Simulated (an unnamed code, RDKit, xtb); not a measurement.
**Isomers of C3H4BrFO, a sample narrowed down**

Which of a sample of isomers of C3H4BrFO is the most stable in the gas at 298.15 K, and what are its properties? The sample is small against all isomers, and the most stable one of this formula need not be in it.

The funnel: GFN2-xTB relaxations, single points with a density functional, relaxations at PBE-D3(BJ)/def2-SVP, harmonic vibrations (at GFN2-xTB), and a last energy at a higher level. All values are calculated.

### Step 1. Drawing up candidates

Isomers were taken from a list of plausible structures; this is a sample, not all of them. That gives 6 candidates.

```
label              SMILES     spin
 c359  F[C@@H]1OC[C@H]1Br  singlet
 c550    C[C@H](F)C(=O)Br  singlet
 c767         FC1(Br)COC1  singlet
 c846        CO/C(Br)=C/F  singlet
 c863          FCO/C=C\Br  singlet
 c905        CO/C=C(\F)Br  singlet
```

Candidates are built by distance geometry, with a force field where one applies, in up to four conformers (letters a to d).

### Step 2. First filter: tight binding

All 10 starts are relaxed the same way. One of them, c846b (taken from a list of plausible isomers, embedded by distance geometry and MMFF94), in full:

start.xyz reads:

```xyz
10
c846b
C     -0.434157     2.595491    -1.197347
C      0.157424     1.046739     0.503356
C     -0.455509     0.544234     1.569043
Br     1.990864     1.454433     0.553838
F      0.176134     0.220102     2.699591
O     -0.591994     1.290095    -0.638160
H     -1.238781     2.775436    -1.899639
H      0.552481     2.620656    -1.711386
H     -0.469053     3.396716    -0.468179
H     -1.506578     0.244407     1.595866
```

Started as:

```
$ xtb start.xyz --gfn 2 --opt
```

Log, shortened:

```text
* xtb version 6.7.1
[...]
          :  # basis functions                  34          :
[...]
          :  # electrons                        36          :
[...]
          :  Hamiltonian                  GFN2-xTB          :
[...]
          :  net charge                          0          :
          :  unpaired electrons                  0          :
[...]
   *** convergence criteria satisfied after 14 iterations ***
[...]
   *** GEOMETRY OPTIMIZATION CONVERGED AFTER 10 ITERATIONS ***
[...]
   *** convergence criteria satisfied after 3 iterations ***
[...]
         ::                     SUMMARY                     ::
         :::::::::::::::::::::::::::::::::::::::::::::::::::::
         :: total energy             -21.304288046565 Eh    ::
         :: gradient norm              0.000409664936 Eh/a0 ::
         :: HOMO-LUMO gap              4.347773011855 eV    ::
         ::.................................................::
         :: SCC energy               -21.459082800506 Eh    ::
         :: -> isotropic ES            0.026297732389 Eh    ::
         :: -> anisotropic ES          0.002019671902 Eh    ::
         :: -> anisotropic XC         -0.003484595239 Eh    ::
         :: -> dispersion             -0.006217087665 Eh    ::
         :: repulsion energy           0.154794753941 Eh    ::
         :: add. restraining           0.000000000000 Eh    ::
         :: total charge              -0.000000000000 e     ::
         :::::::::::::::::::::::::::::::::::::::::::::::::::::
[...]
        18        2.0000           -0.4081996             -11.1077 (HOMO)
        19                         -0.2484219              -6.7599 (LUMO)
[...]
     #   Z          covCN         q      C6AA      α(0)
     1   6          3.653     0.033    20.324     6.473
     2   6          2.779     0.185    24.041     8.031
     3   6          2.785     0.085    26.087     8.366
     4  35          1.034    -0.137   188.807    22.155
     5   9          0.788    -0.191    11.139     3.942
     6   8          1.724    -0.253    18.186     5.758
     7   1          0.925     0.077     2.009     2.217
     8   1          0.924     0.070     2.082     2.256
     9   1          0.924     0.054     2.274     2.358
    10   1          0.926     0.077     2.012     2.218
[...]
     #   Z sym  total        # sym  WBO       # sym  WBO       # sym  WBO
 ---------------------------------------------------------------------------
     1   6      3.920 --     9      0.980     7      0.978     8      0.971
                             6      0.951
     2   6      3.915 --     3      1.748     6      1.104     4      0.953
     3   6      3.872 --     2      1.748     5      0.987    10      0.949
     4  35      1.143 --     2      0.953
     5   9      1.124 --     3      0.987
     6   8      2.253 --     2      1.104     1      0.951
     7   1      0.994 --     1      0.978
     8   1      0.995 --     1      0.971
     9   1      0.997 --     1      0.980
    10   1      0.994 --     3      0.949
 ---------------------------------------------------------------------------
[...]
molecular dipole:
                 x           y           z       tot (Debye)
 q only:       -0.722       0.670      -0.771
   full:       -1.200       0.538      -0.716       3.806
molecular quadrupole (traceless):
[...]
          | TOTAL ENERGY              -21.304288046565 Eh   |
          | GRADIENT NORM               0.000409664936 Eh/α |
          | HOMO-LUMO GAP               4.347773011855 eV   |
           -------------------------------------------------
[...]
```

### Step 3. The minima found

10 of the 10 relaxations converged. 10 distinct structures remain:

```
label  start        SMILES after     spin  energy (kcal/mol)
c550b  drawn    C[C@H](F)C(=O)Br  singlet                0.0
c550a  drawn    C[C@H](F)C(=O)Br  singlet                0.9
c359a  drawn  F[C@@H]1OC[C@H]1Br  singlet                9.3
c863b  drawn          FCO/C=C\Br  singlet               14.7
c767a  drawn         FC1(Br)COC1  singlet               14.8
c846b  drawn        CO/C(Br)=C/F  singlet               17.9
c863a  drawn          FCO/C=C\Br  singlet               17.9
c846a  drawn        CO/C(Br)=C/F  singlet               18.1
c905a  drawn        CO/C=C(\F)Br  singlet               18.2
c905b  drawn        CO/C=C(\F)Br  singlet               20.0
```

### Step 4. Screening with a density functional

A choice of the minima (the low ones first, few conformers of a pattern, up to a cap) and the lowest that fell apart get a single point at r2SCAN-D4/def2-SVP on the tight-binding geometry, and one at HF/STO-3G for comparison. The lowest singlets are also tried as triplets at the same geometry (label ending in t). The first, c550b:

input.yaml reads:

```yaml
crystal:
  periodic: [false, false, false]
  atoms:
    - symbol: C
      position_ang: [-1.163560, 0.063048, -0.676339]
    - symbol: C
      position_ang: [-0.152163, 0.005144, 0.464393]
    - symbol: C
      position_ang: [-0.716830, 0.609435, 1.722912]
    - symbol: Br
      position_ang: [-0.831638, 2.564309, 1.540201]
    - symbol: F
      position_ang: [0.172747, -1.302460, 0.726133]
    - symbol: O
      position_ang: [-1.078889, 0.092494, 2.713161]
    - symbol: H
      position_ang: [-0.738355, -0.429592, -1.547140]
    - symbol: H
      position_ang: [-2.074580, -0.458236, -0.390366]
    - symbol: H
      position_ang: [-1.395103, 1.094110, -0.926245]
    - symbol: H
      position_ang: [0.781688, 0.518075, 0.196222]
basis:
  gaussian:
    orbitals: def2-SVP
hamiltonian:
  xc: {name: r2SCAN}
  dispersion: d4
scf:
  lower_state_search: "off"
```

Started as:

```
$ dft run input.yaml --threads 2 --pin off --max-ram 4350MiB --events-out events.jsonl --progress --plain --runs-dir runs
```

Log, shortened:

```text
Warning: RAYON_NUM_THREADS=2 ignored (pool sized by the plan → 2); use --threads N
Functional definition: r2SCAN
  name "r2SCAN"
[...]
1342 factors; their error is unknown
[...]
mean field -77967.69287619 eV, -2865.2598647996 hartree, gradient 1.8e-6 eV, S^2 0.000000; 0 other end points of the search recorded, 0 dependent functions left out
reference -77967.69288352 eV, -2865.2598650690 hartree; 37, 37 occupied and 85, 85 virtual orbitals, 1342 factors
Total energy: -77967.74941620 eV, -2865.2619426066 hartree
Checks for a lower state left out: stability, starts, cluster_reference, orbital_swaps, neighbouring_geometries, increment
```

It took 2.9 s on 2 threads of Arm Neoverse V1, shared host.

Relative energies in kcal/mol, each column from its lowest structure that stays in one piece:

```
 label              SMILES     spin  GFN2-xTB  HF/STO-3G  r2SCAN-D4/def2-SVP
 c550b    C[C@H](F)C(=O)Br  singlet       0.0        3.3                 0.0
 c550a    C[C@H](F)C(=O)Br  singlet       0.9        1.4                 0.3
 c359a  F[C@@H]1OC[C@H]1Br  singlet       9.3        0.0                25.9
 c863b          FCO/C=C\Br  singlet      14.7       23.1                28.6
 c863a          FCO/C=C\Br  singlet      17.9       28.8                33.2
 c767a         FC1(Br)COC1  singlet      14.8        2.6                34.4
 c846b        CO/C(Br)=C/F  singlet      17.9       24.7                36.4
 c905a        CO/C=C(\F)Br  singlet      18.2       23.4                37.6
 c846a        CO/C(Br)=C/F  singlet      18.1       24.5                37.9
 c905b        CO/C=C(\F)Br  singlet      20.0       23.2                39.0
c550bt    C[C@H](F)C(=O)Br  triplet         –          –               101.1
c359at  F[C@@H]1OC[C@H]1Br  triplet         –          –               155.0
```

### Step 5. Relaxing the best candidates

3 candidates are relaxed at PBE-D3(BJ)/def2-SVP (chosen among the lowest in one piece, one conformer a pattern). The first, c550b:

Edit input.yaml of step 4 so:

```diff
@@ -1 +1,4 @@
+basis:
+  gaussian:
+    orbitals: def2-SVP
 crystal:
@@ -23,9 +26,9 @@
       position_ang: [0.781688, 0.518075, 0.196222]
-basis:
-  gaussian:
-    orbitals: def2-SVP
+total_charge: 0
 hamiltonian:
-  xc: {name: r2SCAN}
-  dispersion: d4
+  xc: {name: PBE}
+  dispersion: d3bj
 scf:
-  lower_state_search: "off"
+  lower_state_search: off
+relax:
+  f_tol: 0.006
```

Started as:

```
$ dft run input.yaml --threads 2 --pin off --max-ram 4350MiB --events-out events.jsonl --progress --plain --runs-dir runs
```

Log, shortened:

```text
Warning: RAYON_NUM_THREADS=2 ignored (pool sized by the plan → 2); use --threads N
[...]
Functional definition: PBE
  name "PBE"
[...]
1342 factors; their error is unknown
[...]
mean field -77952.71655269 eV, -2864.7094950622 hartree, gradient 1.7e-6 eV, S^2 0.000000; 0 other end points of the search recorded, 0 dependent functions left out
[...]
reference -77952.71658111 eV, -2864.7094961068 hartree; 37, 37 occupied and 85, 85 virtual orbitals, 1342 factors
relax step   1: F+E_penalty+E_count = -77952.94880840 eV  Δ(F+E_penalty+E_count) = +0.000e0 eV  max|allowed force component| = 1.153e0 eV/Å  Δτ_max = 0.0000 Å  (21 SCF iters, accepted)
[...]
relax step   7: F+E_penalty+E_count = -77953.02160856 eV  Δ(F+E_penalty+E_count) = -1.955e-6 eV  max|allowed force component| = 1.564e-2 eV/Å  Δτ_max = 0.0070 Å  (24 SCF iters, accepted)
[...]
Atom 1 at    -0.162519    -0.008439     0.461760 Å, force     0.000686    -0.000644     0.000496 eV/Å
Atom 2 at    -0.713561     0.623856     1.741555 Å, force    -0.000633    -0.001131     0.001199 eV/Å
Atom 3 at    -0.826643     2.614528     1.551790 Å, force    -0.000417     0.000979    -0.000009 eV/Å
Atom 4 at     0.148605    -1.323605     0.740747 Å, force     0.000702    -0.000370    -0.000423 eV/Å
Atom 5 at    -1.043621     0.067129     2.737783 Å, force     0.000356     0.000649    -0.001120 eV/Å
Atom 6 at    -0.716316    -0.437692    -1.573830 Å, force    -0.000037     0.000136     0.001079 eV/Å
Atom 7 at    -2.090604    -0.478038    -0.412008 Å, force    -0.000439     0.000087    -0.000397 eV/Å
Atom 8 at    -1.404966     1.103681    -0.943277 Å, force    -0.000221     0.000572    -0.000920 eV/Å
Atom 9 at     0.773686     0.538895     0.207030 Å, force     0.000570    -0.000388    -0.000207 eV/Å
Dipole moment:     0.048544     0.065750    -0.511938 e Å
Checks for a lower state left out: stability, starts, cluster_reference, orbital_swaps, neighbouring_geometries, increment
```

Run time: 16 s. Hardware: 2 threads of Arm Neoverse V1, shared host.

Energy change by step (eV): 0.0000, -0.0665, -0.0725, -0.0727, -0.0728, -0.0728, -0.0728, -0.0728.

After the run. Bond lengths: C1–C2 1.524 Å, C2–C3 1.530 Å, C3–Br4 2.003 Å, C2–F5 1.380 Å, C3–O6 1.188 Å, C1–H7 1.107 Å, C1–H8 1.107 Å, C1–H9 1.105 Å, C2–H10 1.114 Å. Some angles: C1–C2–C3 112.2°, C1–C2–F5 109.9°, C3–C2–F5 107.8°, C2–C3–Br4 110.6°, C2–C3–O6 127.4°, Br4–C3–O6 122.0°, C1–C2–H10 110.9°, C3–C2–H10 106.9°, F5–C2–H10 109.0°, C2–C1–H7 108.8°.

### Step 6. Ranking at PBE-D3(BJ)/def2-SVP

```
label     spin  r2SCAN-D4/def2-SVP (kcal/mol)  PBE-D3(BJ)/def2-SVP, relaxed (kcal/mol)  time
c550b  singlet                            0.0                                      0.0  16 s
c359a  singlet                           25.9                                     25.2  20 s
c863b  singlet                           28.6                                     28.5  19 s
```

c550b: Bond lengths: C1–C2 1.524 Å, C2–C3 1.530 Å, C3–Br4 2.003 Å, C2–F5 1.380 Å, C3–O6 1.188 Å, C1–H7 1.107 Å, C1–H8 1.107 Å, C1–H9 1.105 Å, C2–H10 1.114 Å. Some angles: C1–C2–C3 112.2°, C1–C2–F5 109.9°, C3–C2–F5 107.8°, C2–C3–Br4 110.6°, C2–C3–O6 127.4°, Br4–C3–O6 122.0°, C1–C2–H10 110.9°, C3–C2–H10 106.9°, F5–C2–H10 109.0°, C2–C1–H7 108.8°.

c359a: Bond lengths: C1–C3 1.538 Å, C2–C3 1.536 Å, C3–Br4 1.940 Å, C1–F5 1.368 Å, C1–O6 1.417 Å, C2–O6 1.449 Å, C1–H7 1.115 Å, C2–H8 1.111 Å, C2–H9 1.111 Å, C3–H10 1.105 Å. Some angles: C1–C3–C2 84.6°, C1–C3–Br4 118.1°, C2–C3–Br4 118.4°, C3–C1–F5 114.4°, C3–C1–O6 91.6°, F5–C1–O6 111.9°, C3–C2–O6 90.4°, C1–O6–C2 92.4°, C1–C3–H10 111.5°, C2–C3–H10 115.0°.

c863b: Bond lengths: C2–C3 1.346 Å, C3–Br4 1.884 Å, C1–F5 1.376 Å, C1–O6 1.393 Å, C2–O6 1.363 Å, C1–H7 1.110 Å, C1–H8 1.117 Å, C2–H9 1.105 Å, C3–H10 1.097 Å. Some angles: C2–C3–Br4 123.3°, C3–C2–O6 123.2°, F5–C1–O6 111.2°, C1–O6–C2 116.1°, C2–C3–H10 121.2°, Br4–C3–H10 115.5°, C3–C2–H9 120.0°, O6–C2–H9 116.9°, F5–C1–H7 109.4°, F5–C1–H8 107.8°.

(Continued in part 2 of 2.)
